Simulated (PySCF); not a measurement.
# Ways to converge the SCF of Hg, part 2 of 4

PySCF 2.14.0; each run moves one setting of the base script, with the edits that it forces.

## Step 4: Convergence threshold 1e-11 hartree

Run 2 changes convergence threshold: default → 1e-11 hartree.

Input file input.py:

```python
from pyscf import gto, scf, mcscf

mol = gto.M(
    atom='Hg 0 0 0',
    basis='jorge-tzp-dkh',
    charge=0,
    spin=0,
    verbose=4,
)
mf = scf.RHF(mol)
mf = mf.sfx2c1e()
mf.conv_tol = 1e-11
mf.kernel()
mc = mcscf.CASCI(mf, 4, 6)
mc.kernel()
mc.analyze()
mf.dip_moment()
print('orbital energies (hartree):', mf.mo_energy[..., max(0, mol.nelec[1]-3):mol.nelec[0]+3].round(4))
```

Command:

```console
$ python input.py
```

The program printed:

```text
[lines on the frontier levels of each cycle are left out]
[... 28 set-up lines left out, the same as in an earlier log ...]
SCF conv_tol = 1e-11
[... 1 set-up line left out, the same as in an earlier log ...]
SCF max_cycles = 50
[... 6 set-up lines left out, the same as in an earlier log ...]
Set gradient conv threshold to 3.16228e-06
[... 1 set-up line left out, the same as in an earlier log ...]
init E= -19591.0592048916
cycle= 1 E= -19601.1855071862  delta_E= -10.1  |g|= 1.11  |ddm|= 0.768
cycle= 2 E= -19601.2024089223  delta_E= -0.0169  |g|= 0.812  |ddm|= 1.29
cycle= 3 E= -19601.2281685004  delta_E= -0.0258  |g|= 0.0315  |ddm|= 0.425
cycle= 4 E= -19601.2282954564  delta_E= -0.000127  |g|= 0.00414  |ddm|= 0.0995
cycle= 5 E= -19601.2283066045  delta_E= -1.11e-05  |g|= 0.00138  |ddm|= 0.032
cycle= 6 E= -19601.2283072135  delta_E= -6.09e-07  |g|= 7.27e-05  |ddm|= 0.00953
cycle= 7 E= -19601.2283072147  delta_E= -1.15e-09  |g|= 2.5e-06  |ddm|= 0.000344
cycle= 8 E= -19601.2283072147  delta_E= -7.28e-12  |g|= 1.01e-07  |ddm|= 1.6e-05
Extra cycle  E= -19601.2283072147  delta_E= 3.64e-12  |g|= 4.61e-08  |ddm|= 2.54e-07
converged SCF energy = -19601.2283072147

******** <class 'pyscf.mcscf.casci.CASCI'> ********
CAS (3e+3e, 4o), ncore = 37, nvir = 41
natorb = False
canonicalization = True
sorting_mo_energy = False
******** <class 'pyscf.fci.direct_spin1.FCISolver'> ********
max. cycles = 200
conv_tol = 1e-08
davidson only = False
linear dependence = 1e-12
level shift = 0.001
max iter space = 12
nroots = 1
pspace_size = 400
spin = None
Density matrix diagonal elements [1.99997853 1.99997852 1.99643931 0.00360364]
CASCI converged
CASCI E = -19601.2294252412  E(CI) = -10.0650638265688  S^2 = 0.0000000
Natural occ [1.99997853 1.99997852 1.99647789 0.00356506]
Natural orbital (expansion on meta-Lowdin AOs) in CAS space
               #1        #2        #3        #4
0 Hg 1s          0.00000  -0.00000   0.00000   0.00000
0 Hg 2s          0.00000  -0.00000   0.00004   0.00003
0 Hg 3s          0.00000  -0.00000   0.00026   0.00019
0 Hg 4s          0.00000  -0.00000   0.00215   0.00174
0 Hg 5s         -0.00000   0.00001  -0.01183  -0.01032
0 Hg 6s         -0.00037   0.00078  -0.99496  -0.09467
0 Hg 7s          0.00004  -0.00009   0.08231  -0.69080
0 Hg 8s         -0.00001   0.00003  -0.01570   0.43319
0 Hg 9s          0.00003  -0.00006   0.05369  -0.57102
0 Hg 2px        -0.00000  -0.00000   0.00000  -0.00000
0 Hg 2py        -0.00000  -0.00000  -0.00000   0.00000
0 Hg 2pz         0.00000  -0.00000  -0.00000   0.00000
0 Hg 3px        -0.00000  -0.00000  -0.00000   0.00000
0 Hg 3py         0.00000  -0.00000   0.00000   0.00000
0 Hg 3pz        -0.00000   0.00000  -0.00000  -0.00000
0 Hg 4px         0.00000   0.00000   0.00000   0.00000
0 Hg 4py        -0.00000  -0.00000  -0.00000   0.00000
0 Hg 4pz         0.00000   0.00000   0.00000   0.00000
0 Hg 5px         0.00000  -0.00000  -0.00000  -0.00000
0 Hg 5py        -0.00000  -0.00000   0.00000  -0.00000
0 Hg 5pz        -0.00000  -0.00000  -0.00000  -0.00000
0 Hg 6px         0.00000  -0.00000  -0.00000  -0.00000
0 Hg 6py        -0.00000   0.00000  -0.00000  -0.00000
0 Hg 6pz         0.00000  -0.00000   0.00000   0.00000
0 Hg 7px        -0.00000  -0.00000  -0.00000  -0.00000
0 Hg 7py         0.00000   0.00000  -0.00000  -0.00000
0 Hg 7pz         0.00000  -0.00000   0.00000   0.00000
0 Hg 3dxy       -0.00035  -0.00034  -0.00000   0.00000
0 Hg 3dyz       -0.00059  -0.00007   0.00000  -0.00000
0 Hg 3dz^2       0.00034  -0.00031  -0.00000   0.00000
0 Hg 3dxz       -0.00025   0.00007   0.00000  -0.00000
0 Hg 3dx2-y2     0.00006  -0.00065  -0.00000   0.00000
0 Hg 4dxy       -0.00100  -0.00098  -0.00000   0.00000
0 Hg 4dyz       -0.00168  -0.00021   0.00000  -0.00000
0 Hg 4dz^2       0.00098  -0.00089  -0.00000   0.00000
0 Hg 4dxz       -0.00073   0.00020   0.00000  -0.00000
0 Hg 4dx2-y2     0.00017  -0.00187  -0.00000   0.00000
0 Hg 5dxy        0.43384   0.42591   0.00017  -0.00001
0 Hg 5dyz        0.72581   0.09081  -0.00020   0.00001
0 Hg 5dz^2      -0.42543   0.38662   0.00046  -0.00002
0 Hg 5dxz        0.31395  -0.08802  -0.00019   0.00001
0 Hg 5dx2-y2    -0.07248   0.80805   0.00066  -0.00003
0 Hg 6dxy        0.00563   0.00553   0.00000  -0.00000
0 Hg 6dyz        0.00942   0.00118  -0.00000   0.00000
0 Hg 6dz^2      -0.00552   0.00502   0.00001  -0.00000
0 Hg 6dxz        0.00407  -0.00114  -0.00000   0.00000
0 Hg 6dx2-y2    -0.00094   0.01048   0.00001  -0.00000
0 Hg 7dxy       -0.00121  -0.00119  -0.00000   0.00000
0 Hg 7dyz       -0.00203  -0.00025   0.00000  -0.00000
0 Hg 7dz^2       0.00119  -0.00108  -0.00000   0.00000
0 Hg 7dxz       -0.00088   0.00025   0.00000  -0.00000
0 Hg 7dx2-y2     0.00020  -0.00226  -0.00000   0.00000
0 Hg 4f-3       -0.00000   0.00000   0.00000   0.00000
0 Hg 4f-2       -0.00000  -0.00000   0.00000   0.00000
0 Hg 4f-1        0.00000   0.00000   0.00000   0.00000
0 Hg 4f+0        0.00000   0.00000   0.00000   0.00000
0 Hg 4f+1        0.00000   0.00000   0.00000   0.00000
0 Hg 4f+2       -0.00000   0.00000  -0.00000  -0.00000
0 Hg 4f+3       -0.00000  -0.00000  -0.00000  -0.00000
0 Hg 5f-3       -0.00000   0.00000   0.00000   0.00000
0 Hg 5f-2        0.00000  -0.00000  -0.00000  -0.00000
0 Hg 5f-1        0.00000  -0.00000   0.00000   0.00000
0 Hg 5f+0       -0.00000   0.00000  -0.00000  -0.00000
0 Hg 5f+1        0.00000  -0.00000   0.00000   0.00000
0 Hg 5f+2        0.00000  -0.00000  -0.00000  -0.00000
0 Hg 5f+3       -0.00000   0.00000  -0.00000  -0.00000
0 Hg 6f-3        0.00000  -0.00000   0.00000   0.00000
0 Hg 6f-2       -0.00000   0.00000  -0.00000  -0.00000
0 Hg 6f-1       -0.00000   0.00000   0.00000   0.00000
0 Hg 6f+0        0.00000  -0.00000  -0.00000  -0.00000
0 Hg 6f+1        0.00000   0.00000   0.00000   0.00000
0 Hg 6f+2        0.00000  -0.00000  -0.00000  -0.00000
0 Hg 6f+3        0.00000  -0.00000  -0.00000  -0.00000
0 Hg 5g-4       -0.00000   0.00000  -0.00000  -0.00000
0 Hg 5g-3        0.00000  -0.00000  -0.00000  -0.00000
0 Hg 5g-2       -0.00000   0.00000   0.00000   0.00000
0 Hg 5g-1        0.00000  -0.00000  -0.00000  -0.00000
0 Hg 5g+0        0.00000   0.00000   0.00000   0.00000
0 Hg 5g+1        0.00000  -0.00000  -0.00000  -0.00000
0 Hg 5g+2       -0.00000  -0.00000  -0.00000  -0.00000
0 Hg 5g+3       -0.00000  -0.00000   0.00000   0.00000
0 Hg 5g+4       -0.00000  -0.00000   0.00000   0.00000
<mo_coeff-mcscf|mo_coeff-hf>  1      1        1.00000000
<mo_coeff-mcscf|mo_coeff-hf>  2      2        1.00000000
<mo_coeff-mcscf|mo_coeff-hf>  3      3       -0.56099963
<mo_coeff-mcscf|mo_coeff-hf>  3      4       -0.49724957
<mo_coeff-mcscf|mo_coeff-hf>  3      5        0.66183251
<mo_coeff-mcscf|mo_coeff-hf>  4      4        0.81179289
<mo_coeff-mcscf|mo_coeff-hf>  4      5        0.58308690
<mo_coeff-mcscf|mo_coeff-hf>  5      3        0.82721064
<mo_coeff-mcscf|mo_coeff-hf>  5      5        0.47115538
<mo_coeff-mcscf|mo_coeff-hf>  6      6        1.00000000
<mo_coeff-mcscf|mo_coeff-hf>  7      7       -0.40543601
<mo_coeff-mcscf|mo_coeff-hf>  7      9        0.91292536
<mo_coeff-mcscf|mo_coeff-hf>  8      8        0.93200761
<mo_coeff-mcscf|mo_coeff-hf>  9      7        0.85955238
<mo_coeff-mcscf|mo_coeff-hf>  10     11       0.73671172
<mo_coeff-mcscf|mo_coeff-hf>  10     12       0.44135146
<mo_coeff-mcscf|mo_coeff-hf>  11     10       0.72676884
<mo_coeff-mcscf|mo_coeff-hf>  11     14       0.42386561
<mo_coeff-mcscf|mo_coeff-hf>  12     11      -0.62442063
<mo_coeff-mcscf|mo_coeff-hf>  12     12       0.66830797
<mo_coeff-mcscf|mo_coeff-hf>  13     10      -0.55766975
<mo_coeff-mcscf|mo_coeff-hf>  13     14       0.82128561
<mo_coeff-mcscf|mo_coeff-hf>  14     12      -0.53462036
<mo_coeff-mcscf|mo_coeff-hf>  14     13       0.81593798
<mo_coeff-mcscf|mo_coeff-hf>  15     15       1.00000000
<mo_coeff-mcscf|mo_coeff-hf>  16     16      -0.41178189
<mo_coeff-mcscf|mo_coeff-hf>  16     17       0.63358090
<mo_coeff-mcscf|mo_coeff-hf>  16     18       0.65498925
<mo_coeff-mcscf|mo_coeff-hf>  17     16       0.79880497
<mo_coeff-mcscf|mo_coeff-hf>  17     18       0.59404884
<mo_coeff-mcscf|mo_coeff-hf>  18     16       0.43857303
<mo_coeff-mcscf|mo_coeff-hf>  18     17       0.76782722
<mo_coeff-mcscf|mo_coeff-hf>  18     18      -0.46700649
<mo_coeff-mcscf|mo_coeff-hf>  19     19       0.41080121
<mo_coeff-mcscf|mo_coeff-hf>  19     20       0.78052493
<mo_coeff-mcscf|mo_coeff-hf>  20     20       0.49820336
<mo_coeff-mcscf|mo_coeff-hf>  20     23       0.83449070
<mo_coeff-mcscf|mo_coeff-hf>  21     21      -0.47273002
<mo_coeff-mcscf|mo_coeff-hf>  21     22       0.83069565
<mo_coeff-mcscf|mo_coeff-hf>  22     19       0.69334104
<mo_coeff-mcscf|mo_coeff-hf>  22     21      -0.43786238
<mo_coeff-mcscf|mo_coeff-hf>  22     23       0.41721662
<mo_coeff-mcscf|mo_coeff-hf>  23     19       0.53055809
<mo_coeff-mcscf|mo_coeff-hf>  23     21       0.75925770
<mo_coeff-mcscf|mo_coeff-hf>  24     24       1.00000000
<mo_coeff-mcscf|mo_coeff-hf>  25     26       0.79515279
<mo_coeff-mcscf|mo_coeff-hf>  25     27      -0.41840020
<mo_coeff-mcscf|mo_coeff-hf>  26     28       0.78618194
<mo_coeff-mcscf|mo_coeff-hf>  27     27       0.51657880
<mo_coeff-mcscf|mo_coeff-hf>  27     28      -0.45056141
<mo_coeff-mcscf|mo_coeff-hf>  27     29       0.49352009
<mo_coeff-mcscf|mo_coeff-hf>  28     25       0.77792325
<mo_coeff-mcscf|mo_coeff-hf>  28     30      -0.45801687
<mo_coeff-mcscf|mo_coeff-hf>  29     26      -0.40224784
<mo_coeff-mcscf|mo_coeff-hf>  29     27      -0.44332739
<mo_coeff-mcscf|mo_coeff-hf>  29     29       0.66747741
<mo_coeff-mcscf|mo_coeff-hf>  30     31       0.90902794
<mo_coeff-mcscf|mo_coeff-hf>  31     25       0.52944260
<mo_coeff-mcscf|mo_coeff-hf>  31     27       0.42780188
<mo_coeff-mcscf|mo_coeff-hf>  31     30       0.62263314
<mo_coeff-mcscf|mo_coeff-hf>  32     32       0.54535420
[... 34 lines left out ...]
<mo_coeff-mcscf|mo_coeff-hf>  52     52       0.74352149
<mo_coeff-mcscf|mo_coeff-hf>  53     51      -0.41057951
<mo_coeff-mcscf|mo_coeff-hf>  53     54       0.82580754
<mo_coeff-mcscf|mo_coeff-hf>  54     53      -0.47171532
<mo_coeff-mcscf|mo_coeff-hf>  54     57       0.67702907
<mo_coeff-mcscf|mo_coeff-hf>  55     53       0.73297983
<mo_coeff-mcscf|mo_coeff-hf>  55     57       0.47285734
<mo_coeff-mcscf|mo_coeff-hf>  56     51       0.75097540
<mo_coeff-mcscf|mo_coeff-hf>  56     52      -0.55640389
<mo_coeff-mcscf|mo_coeff-hf>  57     56       0.87294596
<mo_coeff-mcscf|mo_coeff-hf>  58     60       0.96423830
<mo_coeff-mcscf|mo_coeff-hf>  59     59       0.91432794
<mo_coeff-mcscf|mo_coeff-hf>  60     58       0.91041567
<mo_coeff-mcscf|mo_coeff-hf>  61     65       0.56890452
<mo_coeff-mcscf|mo_coeff-hf>  61     66      -0.48976257
<mo_coeff-mcscf|mo_coeff-hf>  61     69       0.43382702
<mo_coeff-mcscf|mo_coeff-hf>  62     61       0.62189945
<mo_coeff-mcscf|mo_coeff-hf>  62     65       0.46461967
<mo_coeff-mcscf|mo_coeff-hf>  63     61       0.62729731
<mo_coeff-mcscf|mo_coeff-hf>  63     66      -0.47569722
<mo_coeff-mcscf|mo_coeff-hf>  64     65      -0.46794111
<mo_coeff-mcscf|mo_coeff-hf>  64     69       0.80595962
<mo_coeff-mcscf|mo_coeff-hf>  65     67      -0.56938851
<mo_coeff-mcscf|mo_coeff-hf>  65     68       0.58320063
<mo_coeff-mcscf|mo_coeff-hf>  66     66       0.59088540
<mo_coeff-mcscf|mo_coeff-hf>  66     68      -0.56894396
<mo_coeff-mcscf|mo_coeff-hf>  67     64       0.93306830
<mo_coeff-mcscf|mo_coeff-hf>  68     62       0.75475777
<mo_coeff-mcscf|mo_coeff-hf>  68     67       0.57238498
<mo_coeff-mcscf|mo_coeff-hf>  69     63       0.80105027
<mo_coeff-mcscf|mo_coeff-hf>  70     71       0.68903059
<mo_coeff-mcscf|mo_coeff-hf>  70     72      -0.56921101
<mo_coeff-mcscf|mo_coeff-hf>  71     73       0.51773675
<mo_coeff-mcscf|mo_coeff-hf>  71     74       0.47612648
<mo_coeff-mcscf|mo_coeff-hf>  71     76       0.58903999
<mo_coeff-mcscf|mo_coeff-hf>  72     72       0.67048618
<mo_coeff-mcscf|mo_coeff-hf>  72     75       0.58133637
<mo_coeff-mcscf|mo_coeff-hf>  73     70       0.91683419
<mo_coeff-mcscf|mo_coeff-hf>  74     71      -0.40594382
<mo_coeff-mcscf|mo_coeff-hf>  74     74       0.51925835
<mo_coeff-mcscf|mo_coeff-hf>  74     75       0.42151758
<mo_coeff-mcscf|mo_coeff-hf>  75     74       0.66144484
<mo_coeff-mcscf|mo_coeff-hf>  75     75      -0.56173550
<mo_coeff-mcscf|mo_coeff-hf>  76     73      -0.61786620
<mo_coeff-mcscf|mo_coeff-hf>  76     76       0.70352473
<mo_coeff-mcscf|mo_coeff-hf>  77     81       0.87737976
<mo_coeff-mcscf|mo_coeff-hf>  78     77       0.57097825
<mo_coeff-mcscf|mo_coeff-hf>  78     78       0.54408625
<mo_coeff-mcscf|mo_coeff-hf>  78     79       0.46796843
<mo_coeff-mcscf|mo_coeff-hf>  79     78      -0.69941310
<mo_coeff-mcscf|mo_coeff-hf>  79     79       0.70043584
<mo_coeff-mcscf|mo_coeff-hf>  80     77       0.79930697
<mo_coeff-mcscf|mo_coeff-hf>  80     79      -0.46758348
<mo_coeff-mcscf|mo_coeff-hf>  81     80       0.83976395
<mo_coeff-mcscf|mo_coeff-hf>  81     81       0.43686879
<mo_coeff-mcscf|mo_coeff-hf>  82     82       1.00000000
** Largest CI components **
  [alpha occ-orbitals] [beta occ-orbitals]            CI coefficient
  [0 1 2]              [0 1 2]                         0.999088181809
 ** Mulliken pop on meta-lowdin orthogonal AOs  **
 ** Mulliken pop  **
pop of  0 Hg 1s           1.99999
pop of  0 Hg 2s           1.99979
pop of  0 Hg 3s           1.99999
pop of  0 Hg 4s           1.99962
pop of  0 Hg 5s           1.99934
pop of  0 Hg 6s           1.97680
pop of  0 Hg 7s           0.01537
pop of  0 Hg 8s           0.00142
pop of  0 Hg 9s           0.00773
pop of  0 Hg 2px          2.00000
pop of  0 Hg 2py          2.00000
pop of  0 Hg 2pz          2.00000
pop of  0 Hg 3px          1.99999
pop of  0 Hg 3py          1.99999
pop of  0 Hg 3pz          1.99999
pop of  0 Hg 4px          1.99987
pop of  0 Hg 4py          1.99987
pop of  0 Hg 4pz          1.99987
pop of  0 Hg 5px          1.99930
pop of  0 Hg 5py          1.99930
pop of  0 Hg 5pz          1.99930
pop of  0 Hg 6px          0.00007
pop of  0 Hg 6py          0.00007
pop of  0 Hg 6pz          0.00007
pop of  0 Hg 7px          0.00077
pop of  0 Hg 7py          0.00077
pop of  0 Hg 7pz          0.00077
pop of  0 Hg 3dxy         2.00000
pop of  0 Hg 3dyz         2.00000
pop of  0 Hg 3dz^2        2.00000
pop of  0 Hg 3dxz         2.00000
pop of  0 Hg 3dx2-y2      2.00000
pop of  0 Hg 4dxy         1.99999
pop of  0 Hg 4dyz         1.99999
pop of  0 Hg 4dz^2        1.99999
pop of  0 Hg 4dxz         1.99999
pop of  0 Hg 4dx2-y2      1.99999
pop of  0 Hg 5dxy         1.99964
pop of  0 Hg 5dyz         1.99964
pop of  0 Hg 5dz^2        1.99964
pop of  0 Hg 5dxz         1.99965
pop of  0 Hg 5dx2-y2      1.99963
pop of  0 Hg 6dxy         0.00035
pop of  0 Hg 6dyz         0.00035
pop of  0 Hg 6dz^2        0.00035
pop of  0 Hg 6dxz         0.00035
pop of  0 Hg 6dx2-y2      0.00035
pop of  0 Hg 7dxy         0.00002
pop of  0 Hg 7dyz         0.00002
pop of  0 Hg 7dz^2        0.00002
pop of  0 Hg 7dxz         0.00002
pop of  0 Hg 7dx2-y2      0.00002
pop of  0 Hg 4f-3         1.99978
pop of  0 Hg 4f-2         1.99978
pop of  0 Hg 4f-1         1.99978
pop of  0 Hg 4f+0         1.99978
pop of  0 Hg 4f+1         1.99978
pop of  0 Hg 4f+2         1.99978
pop of  0 Hg 4f+3         1.99978
pop of  0 Hg 5f-3         0.00002
pop of  0 Hg 5f-2         0.00002
pop of  0 Hg 5f-1         0.00002
pop of  0 Hg 5f+0         0.00002
pop of  0 Hg 5f+1         0.00002
pop of  0 Hg 5f+2         0.00002
pop of  0 Hg 5f+3         0.00002
pop of  0 Hg 6f-3         0.00020
pop of  0 Hg 6f-2         0.00020
pop of  0 Hg 6f-1         0.00020
pop of  0 Hg 6f+0         0.00020
pop of  0 Hg 6f+1         0.00020
pop of  0 Hg 6f+2         0.00020
pop of  0 Hg 6f+3         0.00020
pop of  0 Hg 5g-4         0.00000
pop of  0 Hg 5g-3         0.00000
pop of  0 Hg 5g-2         0.00000
pop of  0 Hg 5g-1         0.00000
pop of  0 Hg 5g+0         0.00000
pop of  0 Hg 5g+1         0.00000
pop of  0 Hg 5g+2         0.00000
pop of  0 Hg 5g+3         0.00000
pop of  0 Hg 5g+4         0.00000
 ** Mulliken atomic charges  **
charge of    0Hg =      0.00000
Mulliken spin population analysis on meta-Lowdin AOs:
 ** Mulliken pop on meta-lowdin orthogonal AOs  **
 ** Mulliken pop  **
pop of  0 Hg 1s           0.00000
pop of  0 Hg 2s           0.00000
pop of  0 Hg 3s           0.00000
pop of  0 Hg 4s           0.00000
pop of  0 Hg 5s           0.00000
pop of  0 Hg 6s           0.00000
pop of  0 Hg 7s          -0.00000
pop of  0 Hg 8s          -0.00000
pop of  0 Hg 9s          -0.00000
pop of  0 Hg 2px          0.00000
pop of  0 Hg 2py          0.00000
pop of  0 Hg 2pz         -0.00000
pop of  0 Hg 3px         -0.00000
pop of  0 Hg 3py         -0.00000
pop of  0 Hg 3pz          0.00000
pop of  0 Hg 4px          0.00000
pop of  0 Hg 4py         -0.00000
pop of  0 Hg 4pz         -0.00000
pop of  0 Hg 5px          0.00000
pop of  0 Hg 5py         -0.00000
pop of  0 Hg 5pz         -0.00000
pop of  0 Hg 6px          0.00000
pop of  0 Hg 6py          0.00000
pop of  0 Hg 6pz          0.00000
pop of  0 Hg 7px         -0.00000
pop of  0 Hg 7py          0.00000
pop of  0 Hg 7pz         -0.00000
pop of  0 Hg 3dxy         0.00000
pop of  0 Hg 3dyz         0.00000
pop of  0 Hg 3dz^2       -0.00000
pop of  0 Hg 3dxz        -0.00000
pop of  0 Hg 3dx2-y2     -0.00000
pop of  0 Hg 4dxy         0.00000
pop of  0 Hg 4dyz         0.00000
pop of  0 Hg 4dz^2       -0.00000
pop of  0 Hg 4dxz         0.00000
pop of  0 Hg 4dx2-y2     -0.00000
pop of  0 Hg 5dxy        -0.00000
pop of  0 Hg 5dyz        -0.00000
pop of  0 Hg 5dz^2        0.00000
pop of  0 Hg 5dxz        -0.00000
pop of  0 Hg 5dx2-y2      0.00000
pop of  0 Hg 6dxy         0.00000
pop of  0 Hg 6dyz         0.00000
pop of  0 Hg 6dz^2        0.00000
pop of  0 Hg 6dxz        -0.00000
pop of  0 Hg 6dx2-y2     -0.00000
pop of  0 Hg 7dxy        -0.00000
pop of  0 Hg 7dyz         0.00000
pop of  0 Hg 7dz^2       -0.00000
pop of  0 Hg 7dxz         0.00000
pop of  0 Hg 7dx2-y2     -0.00000
pop of  0 Hg 4f-3         0.00000
pop of  0 Hg 4f-2        -0.00000
pop of  0 Hg 4f-1         0.00000
pop of  0 Hg 4f+0        -0.00000
pop of  0 Hg 4f+1         0.00000
pop of  0 Hg 4f+2         0.00000
pop of  0 Hg 4f+3        -0.00000
pop of  0 Hg 5f-3        -0.00000
pop of  0 Hg 5f-2         0.00000
pop of  0 Hg 5f-1         0.00000
pop of  0 Hg 5f+0         0.00000
pop of  0 Hg 5f+1        -0.00000
pop of  0 Hg 5f+2         0.00000
pop of  0 Hg 5f+3         0.00000
pop of  0 Hg 6f-3        -0.00000
pop of  0 Hg 6f-2         0.00000
pop of  0 Hg 6f-1         0.00000
pop of  0 Hg 6f+0        -0.00000
pop of  0 Hg 6f+1        -0.00000
pop of  0 Hg 6f+2        -0.00000
pop of  0 Hg 6f+3        -0.00000
pop of  0 Hg 5g-4         0.00000
pop of  0 Hg 5g-3        -0.00000
pop of  0 Hg 5g-2         0.00000
pop of  0 Hg 5g-1         0.00000
pop of  0 Hg 5g+0        -0.00000
pop of  0 Hg 5g+1        -0.00000
pop of  0 Hg 5g+2        -0.00000
pop of  0 Hg 5g+3        -0.00000
pop of  0 Hg 5g+4         0.00000
 ** Mulliken atomic charges  **
charge of    0Hg =     80.00000
spop of 0 Hg 1s         0.00000
spop of 0 Hg 2s         0.00000
spop of 0 Hg 3s         0.00000
spop of 0 Hg 4s         0.00000
spop of 0 Hg 5s         0.00000
spop of 0 Hg 6s         0.00000
spop of 0 Hg 7s        -0.00000
spop of 0 Hg 8s        -0.00000
spop of 0 Hg 9s        -0.00000
spop of 0 Hg 2px        0.00000
spop of 0 Hg 2py        0.00000
spop of 0 Hg 2pz       -0.00000
spop of 0 Hg 3px       -0.00000
spop of 0 Hg 3py       -0.00000
spop of 0 Hg 3pz        0.00000
spop of 0 Hg 4px        0.00000
spop of 0 Hg 4py       -0.00000
spop of 0 Hg 4pz       -0.00000
spop of 0 Hg 5px        0.00000
spop of 0 Hg 5py       -0.00000
spop of 0 Hg 5pz       -0.00000
spop of 0 Hg 6px        0.00000
spop of 0 Hg 6py        0.00000
spop of 0 Hg 6pz        0.00000
spop of 0 Hg 7px       -0.00000
spop of 0 Hg 7py        0.00000
spop of 0 Hg 7pz       -0.00000
spop of 0 Hg 3dxy       0.00000
spop of 0 Hg 3dyz       0.00000
spop of 0 Hg 3dz^2     -0.00000
spop of 0 Hg 3dxz      -0.00000
spop of 0 Hg 3dx2-y2   -0.00000
spop of 0 Hg 4dxy       0.00000
spop of 0 Hg 4dyz       0.00000
spop of 0 Hg 4dz^2     -0.00000
spop of 0 Hg 4dxz       0.00000
spop of 0 Hg 4dx2-y2   -0.00000
spop of 0 Hg 5dxy      -0.00000
spop of 0 Hg 5dyz      -0.00000
spop of 0 Hg 5dz^2      0.00000
spop of 0 Hg 5dxz      -0.00000
spop of 0 Hg 5dx2-y2    0.00000
spop of 0 Hg 6dxy       0.00000
spop of 0 Hg 6dyz       0.00000
spop of 0 Hg 6dz^2      0.00000
spop of 0 Hg 6dxz      -0.00000
spop of 0 Hg 6dx2-y2   -0.00000
spop of 0 Hg 7dxy      -0.00000
spop of 0 Hg 7dyz       0.00000
spop of 0 Hg 7dz^2     -0.00000
spop of 0 Hg 7dxz       0.00000
spop of 0 Hg 7dx2-y2   -0.00000
spop of 0 Hg 4f-3       0.00000
spop of 0 Hg 4f-2      -0.00000
spop of 0 Hg 4f-1       0.00000
spop of 0 Hg 4f+0      -0.00000
spop of 0 Hg 4f+1       0.00000
spop of 0 Hg 4f+2       0.00000
spop of 0 Hg 4f+3      -0.00000
spop of 0 Hg 5f-3      -0.00000
spop of 0 Hg 5f-2       0.00000
spop of 0 Hg 5f-1       0.00000
spop of 0 Hg 5f+0       0.00000
spop of 0 Hg 5f+1      -0.00000
spop of 0 Hg 5f+2       0.00000
spop of 0 Hg 5f+3       0.00000
spop of 0 Hg 6f-3      -0.00000
spop of 0 Hg 6f-2       0.00000
spop of 0 Hg 6f-1       0.00000
spop of 0 Hg 6f+0      -0.00000
spop of 0 Hg 6f+1      -0.00000
spop of 0 Hg 6f+2      -0.00000
spop of 0 Hg 6f+3      -0.00000
spop of 0 Hg 5g-4       0.00000
spop of 0 Hg 5g-3      -0.00000
spop of 0 Hg 5g-2       0.00000
spop of 0 Hg 5g-1       0.00000
spop of 0 Hg 5g+0      -0.00000
spop of 0 Hg 5g+1      -0.00000
spop of 0 Hg 5g+2      -0.00000
spop of 0 Hg 5g+3      -0.00000
spop of 0 Hg 5g+4       0.00000
Mulliken atomic spins:
spin of  0Hg =      0.00000
Dipole moment(X, Y, Z, Debye):  0.00000, -0.00000,  0.00000
orbital energies (hartree): [-0.6157 -0.6157 -0.2972  0.1737  0.2283  0.2283]
```

Wall time 2.9 s (1 thread, shared host).

This run: E(SCF) = -19601.228307 Eh (no change), 8 cycles, E(CAS) − E(SCF) = -0.00112 Eh.

Natural occupations of the active orbitals: 2.00, 2.00, 2.00, 0.00. All lie within 0.1 of a whole number.

(Continued in part 3 of 4.)
